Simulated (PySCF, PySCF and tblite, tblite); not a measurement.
# C6H6O3: telling isomers apart by computed NMR, part 2 of 4

PySCF and tblite. Atoms count from 0. Earlier steps stand in the parts before.

### Step 7. Shieldings, isomer B, conformer 1: PBE0/pcSseg-1 in acetone

What the job is given:

```
{"job": {"xc": "PBE0", "basis": "pcSseg-1", "solvent": "acetone", "kind": "nmr", "pop": false}, "charge": 0, "multiplicity": 1}
C     -2.336181    -0.012743     0.181535
C     -0.847940    -0.055865     0.100040
C     -0.116181    -1.011459     0.685392
O      1.239156    -1.083724     0.632407
C      1.888634    -0.127291    -0.056637
O      3.217351    -0.285389    -0.050820
C      1.268351     0.887825    -0.689714
C     -0.176673     1.016512    -0.668026
O     -0.790848     1.911553    -1.221676
H     -2.752094    -0.040215    -0.824118
H     -2.644709     0.932095     0.625528
H     -2.729009    -0.840102     0.765547
H     -0.526633    -1.827574     1.262509
H      3.450610    -1.074198     0.458721
H      1.851752     1.618563    -1.222601
```

Standard output:

```text
coarse grid: 13496 points
cycle   1  E = -457.0827309999  dE =  1.884e+00  |g| = 1.018e+00  |ddm| = 3.803e+00
cycle   2  E = -456.6456188127  dE =  4.371e-01  |g| = 1.788e+00  |ddm| = 3.528e+00
cycle   3  E = -457.2675834236  dE = -6.220e-01  |g| = 2.642e-01  |ddm| = 2.841e+00
cycle   4  E = -457.2802873409  dE = -1.270e-02  |g| = 8.516e-02  |ddm| = 3.089e-01
cycle   5  E = -457.2814353717  dE = -1.148e-03  |g| = 2.110e-02  |ddm| = 7.152e-02
cycle   6  E = -457.2815250766  dE = -8.970e-05  |g| = 5.977e-03  |ddm| = 1.851e-02
cycle   7  E = -457.2815314007  dE = -6.324e-06  |g| = 2.415e-03  |ddm| = 5.499e-03
final grid: 133104 points
cycle   8  E = -457.3647462842  dE = -9.396e-06  |g| = 1.727e-02  |ddm| = 3.503e-02
cycle   9  E = -457.3646332196  dE =  1.131e-04  |g| = 3.015e-02  |ddm| = 4.119e-02
cycle  10  E = -457.3648004635  dE = -1.672e-04  |g| = 2.240e-03  |ddm| = 2.858e-02
cycle  11  E = -457.3648014178  dE = -9.543e-07  |g| = 3.502e-04  |ddm| = 1.953e-03
cycle  12  E = -457.3648014338  dE = -1.598e-08  |g| = 1.694e-04  |ddm| = 3.984e-04
cycle  13  E = -457.3648014394  dE = -5.635e-09  |g| = 4.913e-05  |ddm| = 1.912e-04
cycle  14  E = -457.3648014400  dE = -5.062e-10  |g| = 1.188e-05  |ddm| = 5.600e-05
converged SCF energy = -457.3648014400

GIAO shielding tensors (ppm)
atom      isotropic    diamagn.    paramagn.     s11        s22        s33       span
  0 C      173.214     244.019     -70.805    163.283    172.029    184.329     21.046
  1 C       54.827     269.407    -214.580    -33.636     40.781    157.337    190.974
  2 C       32.460     250.258    -217.799    -61.463     60.240     98.601    160.064
  3 O      104.196     400.851    -296.655    -13.150     50.404    275.333    288.483
  4 C       12.583     252.542    -239.959    -74.570     30.189     82.131    156.701
  5 O      197.144     387.432    -190.288    143.256    202.783    245.392    102.136
  6 C       90.849     258.988    -168.139     36.098     90.235    146.214    110.117
  7 C        3.764     243.821    -240.057    -75.388    -26.085    112.765    188.153
  8 O     -123.443     402.196    -525.639   -545.292   -203.164    378.128    923.420
  9 H       29.634      28.429       1.205     25.538     27.420     35.944     10.406
 10 H       29.633      28.433       1.201     25.536     27.425     35.940     10.405
 11 H       29.865      28.831       1.034     25.252     28.801     35.542     10.289
 12 H       23.834      31.237      -7.402     19.733     24.215     27.555      7.822
 13 H       25.745      29.950      -4.205     18.543     23.297     35.396     16.853
 14 H       25.875      30.688      -4.812     22.707     26.401     28.517      5.810
```

Wall time 22 s (1 thread of Arm Neoverse V1, shared host).

This run: HOMO -7.23 eV, LUMO -0.92 eV; dipole 6.97 D.

### Step 8. Shieldings, isomer B, conformer 2: PBE0/pcSseg-1 in acetone

What the job is given:

```
{"job": {"xc": "PBE0", "basis": "pcSseg-1", "solvent": "acetone", "kind": "nmr", "pop": false}, "charge": 0, "multiplicity": 1}
C     -2.352581     0.121835     0.221831
C     -0.889053    -0.005119    -0.035169
C     -0.389297    -0.507928    -1.172480
O      0.929257    -0.641714    -1.447609
C      1.797773    -0.242431    -0.515359
O      3.064387    -0.435248    -0.925517
C      1.430395     0.281571     0.672890
C      0.032393     0.450135     1.025867
O     -0.349345     0.917667     2.084902
H     -2.937708    -0.240426    -0.618320
H     -2.595211     1.164892     0.417519
H     -2.610947    -0.437412     1.119407
H     -0.994253    -0.861717    -1.994807
H      3.686294    -0.145054    -0.246998
H      2.173483     0.588935     1.391932
```

Standard output:

```text
coarse grid: 13496 points
cycle   1  E = -457.0816218172  dE =  1.891e+00  |g| = 1.019e+00  |ddm| = 3.783e+00
cycle   2  E = -456.6473752010  dE =  4.342e-01  |g| = 1.787e+00  |ddm| = 3.503e+00
cycle   3  E = -457.2666069904  dE = -6.192e-01  |g| = 2.592e-01  |ddm| = 2.785e+00
cycle   4  E = -457.2788068642  dE = -1.220e-02  |g| = 8.686e-02  |ddm| = 3.032e-01
cycle   5  E = -457.2800031912  dE = -1.196e-03  |g| = 2.154e-02  |ddm| = 7.330e-02
cycle   6  E = -457.2800960973  dE = -9.291e-05  |g| = 6.047e-03  |ddm| = 1.900e-02
cycle   7  E = -457.2801026925  dE = -6.595e-06  |g| = 2.432e-03  |ddm| = 5.996e-03
final grid: 133104 points
cycle   8  E = -457.3644806088  dE = -7.249e-06  |g| = 1.772e-02  |ddm| = 3.656e-02
cycle   9  E = -457.3643583503  dE =  1.223e-04  |g| = 3.116e-02  |ddm| = 4.315e-02
cycle  10  E = -457.3645381988  dE = -1.798e-04  |g| = 2.215e-03  |ddm| = 2.981e-02
cycle  11  E = -457.3645391334  dE = -9.347e-07  |g| = 3.712e-04  |ddm| = 1.932e-03
cycle  12  E = -457.3645391519  dE = -1.847e-08  |g| = 1.751e-04  |ddm| = 4.300e-04
cycle  13  E = -457.3645391579  dE = -6.009e-09  |g| = 4.922e-05  |ddm| = 2.018e-04
cycle  14  E = -457.3645391584  dE = -5.326e-10  |g| = 1.230e-05  |ddm| = 5.779e-05
converged SCF energy = -457.3645391584

GIAO shielding tensors (ppm)
atom      isotropic    diamagn.    paramagn.     s11        s22        s33       span
  0 C      173.399     243.860     -70.462    163.302    172.360    184.535     21.234
  1 C       54.822     269.839    -215.017    -33.261     40.765    156.961    190.223
  2 C       32.646     249.608    -216.963    -62.533     60.604     99.865    162.397
  3 O      107.719     397.752    -290.034    -19.846     46.344    296.658    316.504
  4 C       11.816     250.020    -238.204    -78.314     31.429     82.333    160.647
  5 O      192.624     388.083    -195.459    129.817    204.812    243.242    113.425
  6 C       88.921     263.027    -174.105     32.681     93.633    140.451    107.770
  7 C        3.691     244.553    -240.862    -73.559    -28.033    112.665    186.223
  8 O     -120.987     402.843    -523.830   -541.166   -199.336    377.540    918.707
  9 H       29.852      28.653       1.199     25.216     28.775     35.566     10.350
 10 H       29.636      28.404       1.231     25.523     27.437     35.947     10.424
 11 H       29.636      28.408       1.228     25.523     27.439     35.946     10.423
 12 H       23.800      30.683      -6.883     19.645     24.262     27.494      7.849
 13 H       25.465      28.913      -3.448     18.081     23.766     34.548     16.467
 14 H       25.902      32.570      -6.667     22.720     26.203     28.785      6.064
```

It took 22 s on 1 thread of Arm Neoverse V1, shared host.

This run: HOMO -7.25 eV, LUMO -0.92 eV; dipole 3.90 D.

### Step 9. The ensemble, isomer B: properties at PBE0/pcSseg-1 in acetone

What the job is given:

```
{"job": {"study": "conf", "smiles": "Cc1coc(O)cc1=O", "search": {"seed": 1169, "n_embed": 60, "ff_keep": 14, "window": 2.5, "nmax": 6, "temps": [250, 298.15, 350], "t_ref": 298.15, "order": 0.002}, "level": {"nmr": {"xc": "PBE0", "basis": "pcSseg-1", "solvent": "acetone"}}, "kind": "conf"}, "charge": 0, "multiplicity": 1}
C     -2.336181    -0.012743     0.181535
C     -0.847940    -0.055865     0.100040
C     -0.116181    -1.011459     0.685392
O      1.239156    -1.083724     0.632407
C      1.888634    -0.127291    -0.056637
O      3.217351    -0.285389    -0.050820
C      1.268351     0.887825    -0.689714
C     -0.176673     1.016512    -0.668026
O     -0.790848     1.911553    -1.221676
H     -2.752094    -0.040215    -0.824118
H     -2.644709     0.932095     0.625528
H     -2.729009    -0.840102     0.765547
H     -0.526633    -1.827574     1.262509
H      3.450610    -1.074198     0.458721
H      1.851752     1.618563    -1.222601
```

Standard output:

```text
conformer  sym    E(xTB)   E(DFT)   G(298.15 K)  weight  dipole/D
    1     Cs      0.000    0.000    0.000   0.5957    6.967
    2     Cs      2.244    0.154    0.230   0.4043    3.899

mean shielding (ppm) by class
class atoms           250 K   298.15 K      350 K
  0 C  0            173.285    173.289    173.291
  1 C  1             54.825     54.825     54.825
  2 C  2             32.531     32.535     32.537
  3 O  3            105.557     105.62    105.668
  4 C  4             12.287     12.273     12.263
  5 O  5            195.397    195.316    195.254
  6 C  6             90.104      90.07     90.043
  7 C  7              3.736      3.735      3.734
  8 O  8           -122.494    -122.45   -122.416
  9 H  9,10,11        29.71      29.71      29.71
 10 H  12            23.821     23.821      23.82
 11 H  13            25.637     25.632     25.628
 12 H  14            25.886     25.886     25.887
```

The search (ETKDG and KDG, MMFF94s, GFN2-xTB) embedded 60 structures, kept 2 distinct ones after the force field and 2 after xTB; 2 were carried on (window 2.5 kcal/mol at the search's own energies). Energies: PBE0/pcSseg-1 in acetone with D3(BJ).

The conformers at 298 K:

```
no.  group  mirror pair  ΔE xTB  ΔE DFT    ΔG  weight (%)  μ (D)  O3–C4–O5–H13 (°)     A, B, C (GHz)
  1     Cs           no    0.00    0.00  0.00        59.6   6.97                 0  3.25, 1.36, 0.97
  2     Cs           no    2.24    0.15  0.23        40.4   3.90              -180  3.24, 1.37, 0.97
```

Energies in kcal/mol. ΔG holds xTB vibrations and rotation, symmetry numbers and mirror pairs.

Weights (%) by temperature:

```
no.  250 K  298 K  350 K
  1   61.4   59.6   58.2
  2   38.6   40.4   41.8
```

Other ways of weighting, at the same temperature:

```
                                  scheme    1   2  mean μ (D)
                         DFT free energy   60  40        5.73
            DFT energy, symmetry counted   56  44        5.63
                        DFT energy alone   56  44        5.63
            xTB energy, symmetry counted   98   2        6.90
                         xTB free energy   98   2        6.91
                   lowest conformer only  100   0        6.97
                           equal weights   50  50        5.43
conformers found from three starts alone  100   0        6.97
```

Shifts against references run at the same level (1H TMS 31.69, 13C TMS 187.8, 17O H2O 343.9 ppm of shielding), by class of atoms, at 298 K:

```
       atoms                                         environment  no. 1  no. 2  average
          C7                                ring carbonyl carbon  184.1  184.1    184.1
          C4                      aromatic carbon bearing oxygen  175.2  176.0    175.6
          C2                 aromatic CH next to the ring oxygen  155.4  155.2    155.3
          C1                         substituted aromatic carbon  133.0  133.0    133.0
          C6                                         aromatic CH   97.0   98.9     97.8
          C0                   methyl carbon on an aromatic ring   14.6   14.4     14.5
         H12  hydrogen on an aromatic CH next to the ring oxygen   7.86   7.89     7.87
         H13                    hydrogen on a phenol-type oxygen   5.95   6.23     6.06
         H14                          hydrogen on an aromatic CH   5.82   5.79     5.80
H9, H10, H11     hydrogen on a methyl carbon on an aromatic ring   1.98   1.98     1.98
          O8                                     carbonyl oxygen  467.4  464.9    466.4
          O3                                aromatic ring oxygen  239.7  236.2    238.3
          O5                                  phenol-type oxygen  146.8  151.3    148.6
```

Effective distances for nuclear Overhauser effects, ⟨r⁻⁶⟩^(−1/6) over all pairs of two classes (Å): H13···H14 2.68; H9···H12 2.86.

### Step 10. GFN2-xTB relaxation, isomer C, conformer 1

What the job is given:

```
{"job": {"xc": "GFN2-xTB", "basis": "xTB", "kind": "relax"}, "charge": 0, "multiplicity": 1}
C     -1.976100    -0.688700     0.092300
C     -0.550100    -0.241200     0.030800
C     -0.210100     1.056800    -0.125900
O     -1.110100     2.049400    -0.235900
O      1.065200     1.508500    -0.188000
C      2.060500     0.603600    -0.091600
C      1.854700    -0.707000     0.065400
C      0.498100    -1.256400     0.144500
O      0.266000    -2.443700     0.294900
H     -2.236700    -1.220400    -0.854900
H     -2.083800    -1.416400     0.931200
H     -2.649100     0.183000     0.234300
H     -0.645400     2.892500    -0.325400
H      3.029500     1.076600    -0.157100
H      2.682800    -1.391700     0.138600
```

Standard output:

```text
step      E/eV     max force
  0    -764.30162    0.869
  1    -764.32718    0.443
  2    -764.33642    0.260
  3    -764.33743    0.145
  4    -764.33804    0.045
  5    -764.33811    0.027
  6    -764.33817    0.017
  7    -764.33818    0.010
  8    -764.33819    0.009
  9    -764.33820    0.009
 10    -764.33821    0.010
 11    -764.33822    0.009
 12    -764.33822    0.007
 13    -764.33822    0.005
 14    -764.33823    0.005
 15    -764.33823    0.006
 16    -764.33824    0.009
 17    -764.33824    0.010
 18    -764.33825    0.008
 19    -764.33825    0.006
 20    -764.33826    0.005
 21    -764.33826    0.006
 22    -764.33827    0.005
 23    -764.33827    0.004
 24    -764.33827    0.004
```

The energy fell by 0.037 eV, and the atoms moved 0.01 Å (root mean square).

GFN2-xTB relaxation, isomer C, conformer 2:

What the job is given:

```
{"job": {"xc": "GFN2-xTB", "basis": "xTB", "kind": "relax"}, "charge": 0, "multiplicity": 1}
C     -1.827300     0.503900    -0.607800
C     -0.451900     0.113400    -0.154000
C     -0.034500    -1.163600     0.007900
O     -0.765300    -2.276300    -0.202600
O      1.201700    -1.506100     0.411900
C      2.075800    -0.522800     0.680700
C      1.791000     0.779200     0.568700
C      0.467600     1.219200     0.129500
O      0.151600     2.390700     0.005300
H     -2.405800    -0.346500    -1.041200
H     -2.389300     0.938700     0.253900
H     -1.718400     1.307900    -1.373800
H     -1.662900    -2.040800    -0.470000
H      3.029400    -0.920400     0.996600
H      2.526200     1.532100     0.796700
```

Standard output:

```text
step      E/eV     max force
  0    -764.17671    0.851
  1    -764.20234    0.444
  2    -764.21169    0.271
  3    -764.21277    0.152
  4    -764.21344    0.051
  5    -764.21353    0.052
  6    -764.21363    0.023
  7    -764.21372    0.023
  8    -764.21377    0.030
  9    -764.21390    0.042
 10    -764.21411    0.059
 11    -764.21444    0.075
 12    -764.21490    0.082
 13    -764.21537    0.074
 14    -764.21573    0.044
 15    -764.21601    0.047
 16    -764.21637    0.059
 17    -764.21698    0.084
 18    -764.21781    0.096
 19    -764.21878    0.088
 20    -764.22000    0.099
 21    -764.22175    0.131
 22    -764.22440    0.229
 23    -764.19588    0.840
 24    -764.22822    0.208
 25    -764.23048    0.174
 26    -764.22055    0.687
 27    -764.23612    0.109
 28    -764.23858    0.097
 29    -764.23472    0.495
 30    -764.24197    0.100
 31    -764.24339    0.112
 32    -764.24518    0.306
 33    -764.24783    0.123
 34    -764.24969    0.087
 35    -764.25410    0.074
 36    -764.25519    0.099
 37    -764.25604    0.069
 38    -764.25656    0.075
 39    -764.25712    0.071
 40    -764.25752    0.053
 41    -764.25785    0.040
 42    -764.25805    0.042
 43    -764.25827    0.036
 44    -764.25847    0.037
 45    -764.25863    0.025
 46    -764.25870    0.021
 47    -764.25874    0.016
 48    -764.25877    0.015
 49    -764.25883    0.014
 50    -764.25887    0.014
 51    -764.25891    0.015
 52    -764.25894    0.012
 53    -764.25897    0.013
 54    -764.25899    0.012
 55    -764.25901    0.014
 56    -764.25904    0.015
 57    -764.25906    0.010
 58    -764.25908    0.008
 59    -764.25909    0.007
 60    -764.25910    0.007
 61    -764.25911    0.007
 62    -764.25912    0.007
 63    -764.25913    0.007
 64    -764.25913    0.006
 65    -764.25914    0.005
 66    -764.25914    0.004
 67    -764.25915    0.003
```

Gain 0.082 eV; displacement 0.35 Å root mean square.

### Step 11. Shieldings, isomer C, conformer 1: PBE0/pcSseg-1 in acetone

What the job is given:

```
{"job": {"xc": "PBE0", "basis": "pcSseg-1", "solvent": "acetone", "kind": "nmr", "pop": false}, "charge": 0, "multiplicity": 1}
C     -1.976283    -0.687107     0.091704
C     -0.548786    -0.243711     0.030790
C     -0.209310     1.054440    -0.126335
O     -1.111991     2.044210    -0.236592
O      1.065163     1.507935    -0.188231
C      2.061035     0.603654    -0.091524
C      1.855832    -0.706893     0.065694
C      0.499939    -1.257932     0.145880
O      0.269699    -2.445347     0.298028
H     -2.242882    -1.199282    -0.831692
H     -2.092057    -1.400835     0.904394
H     -2.638121     0.160717     0.236382
H     -0.650966     2.889119    -0.327014
H      3.029812     1.077060    -0.156974
H      2.684352    -1.391015     0.138623
```

Standard output:

```text
coarse grid: 13496 points
cycle   1  E = -457.0794663476  dE =  1.879e+00  |g| = 1.020e+00  |ddm| = 3.804e+00
cycle   2  E = -456.6278966645  dE =  4.516e-01  |g| = 1.804e+00  |ddm| = 3.600e+00
cycle   3  E = -457.2655242458  dE = -6.376e-01  |g| = 2.642e-01  |ddm| = 2.898e+00
cycle   4  E = -457.2781167760  dE = -1.259e-02  |g| = 8.876e-02  |ddm| = 3.172e-01
cycle   5  E = -457.2793794604  dE = -1.263e-03  |g| = 2.072e-02  |ddm| = 7.550e-02
cycle   6  E = -457.2794665923  dE = -8.713e-05  |g| = 5.944e-03  |ddm| = 1.892e-02
cycle   7  E = -457.2794728862  dE = -6.294e-06  |g| = 2.467e-03  |ddm| = 5.622e-03
final grid: 133104 points
cycle   8  E = -457.3629351050  dE = -1.064e-05  |g| = 1.708e-02  |ddm| = 3.413e-02
cycle   9  E = -457.3628217596  dE =  1.133e-04  |g| = 2.999e-02  |ddm| = 4.104e-02
cycle  10  E = -457.3629888297  dE = -1.671e-04  |g| = 2.153e-03  |ddm| = 2.838e-02
cycle  11  E = -457.3629897051  dE = -8.754e-07  |g| = 3.709e-04  |ddm| = 1.943e-03
cycle  12  E = -457.3629897238  dE = -1.875e-08  |g| = 1.745e-04  |ddm| = 4.179e-04
cycle  13  E = -457.3629897296  dE = -5.808e-09  |g| = 4.963e-05  |ddm| = 2.029e-04
cycle  14  E = -457.3629897301  dE = -5.336e-10  |g| = 1.237e-05  |ddm| = 5.667e-05
converged SCF energy = -457.3629897301

GIAO shielding tensors (ppm)
atom      isotropic    diamagn.    paramagn.     s11        s22        s33       span
  0 C      177.840     243.050     -65.210    166.785    182.282    184.453     17.668
  1 C       79.311     266.602    -187.291     27.508     60.489    149.935    122.427
  2 C       16.593     250.971    -234.378    -66.071     36.529     79.321    145.392
  3 O      200.336     390.912    -190.576    152.944    210.017    238.048     85.104
  4 O      102.741     401.135    -298.394     -6.231     32.307    282.149    288.380
  5 C       28.074     249.725    -221.651    -74.401     48.593    110.030    184.432
  6 C       65.495     260.569    -195.074    -27.076     74.468    149.094    176.170
  7 C        4.454     242.682    -238.227    -74.002    -27.107    114.471    188.473
  8 O     -126.417     402.120    -528.537   -557.216   -200.474    378.440    935.656
  9 H       29.894      28.025       1.869     25.727     26.813     37.141     11.414
 10 H       29.622      28.794       0.828     24.980     27.843     36.042     11.062
 11 H       29.548      29.025       0.523     23.676     29.984     34.985     11.308
 12 H       25.743      30.429      -4.686     18.236     23.124     35.868     17.632
 13 H       23.755      28.043      -4.288     20.100     24.942     26.224      6.124
 14 H       25.284      30.478      -5.193     23.756     24.728     27.368      3.612
```

It took 22 s on 1 thread of Arm Neoverse V1, shared host.

Key values: HOMO -6.98 eV, LUMO -0.96 eV; dipole 6.92 D.

[end of part 2 of 4]
